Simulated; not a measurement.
# Y2C3: the cost of one run

Method: DFT PBE, scalar-relativistic, plane waves, PAW.

## 1. Starting point

The structure is hexagonal, space group P6/mmm (No. 191). The conventional cell has a = 3.887 Å, b = 3.887 Å, c = 6.280 Å, α = 90.00°, β = 90.00°, γ = 120.00°. Around Y (site symmetry 6/mmm) lie 2 Y at 3.14 Å. Around Y (site symmetry 6/mmm) lie 6 C at 1.94 Å. C (site symmetry mmm) is surrounded by 2 Y at 1.94 Å and 4 C at 1.94 Å.

As a file:

```
Y C
1.0
     3.88720    0.00000    0.00000
    -1.94360    3.36641    0.00000
     0.00000    0.00000    6.27951
Y C
2 3
Direct
  0.00000 0.00000 0.00000
  0.00000 0.00000 0.50000
  0.50000 0.00000 0.50000
  0.00000 0.50000 0.50000
  0.50000 0.50000 0.50000
```

A structure generator made this guess: random cell by space group and Wyckoff sites (P6/mmm, No. 191). Lengths come from tabulated atomic sizes and are only a guess.

## 2. Probe: one point on a coarse mesh

input.yaml reads:

```yaml
crystal:
  lattice:
    - [3.88719767, 0.0, 0.0]
    - [-1.94359884, 3.36641194, 0.0]
    - [0.0, 0.0, 6.27950997]
  atoms:
    - { symbol: "Y", position: [0.0, 0.0, 0.0] }
    - { symbol: "Y", position: [0.0, 0.0, 0.5] }
    - { symbol: C, position: [0.5, 0.0, 0.5] }
    - { symbol: C, position: [0.0, 0.5, 0.5] }
    - { symbol: C, position: [0.5, 0.5, 0.5] }
basis:
  ecutwfc: 420
kpoints:
  mp_grid: { grid: [6, 6, 4] }
hamiltonian:
  xc: pbe
scf:
  occupations: { method: gaussian, width: 0.1 }
  lower_state_search: "off"
output:
  forces: true
  stress: true
  eigenvalues: true
```

Run with:

```bash
$ dft run input.yaml --threads 1 --pin off --max-ram 2560MiB --backend cpu --events-out ev --progress --plain --runs-dir out
```

**Question.** How long does this run take on 1 thread of Arm Neoverse V2, shared host, and how much memory does it need?

About 2.2 s, with a peak of 0.33 GiB.
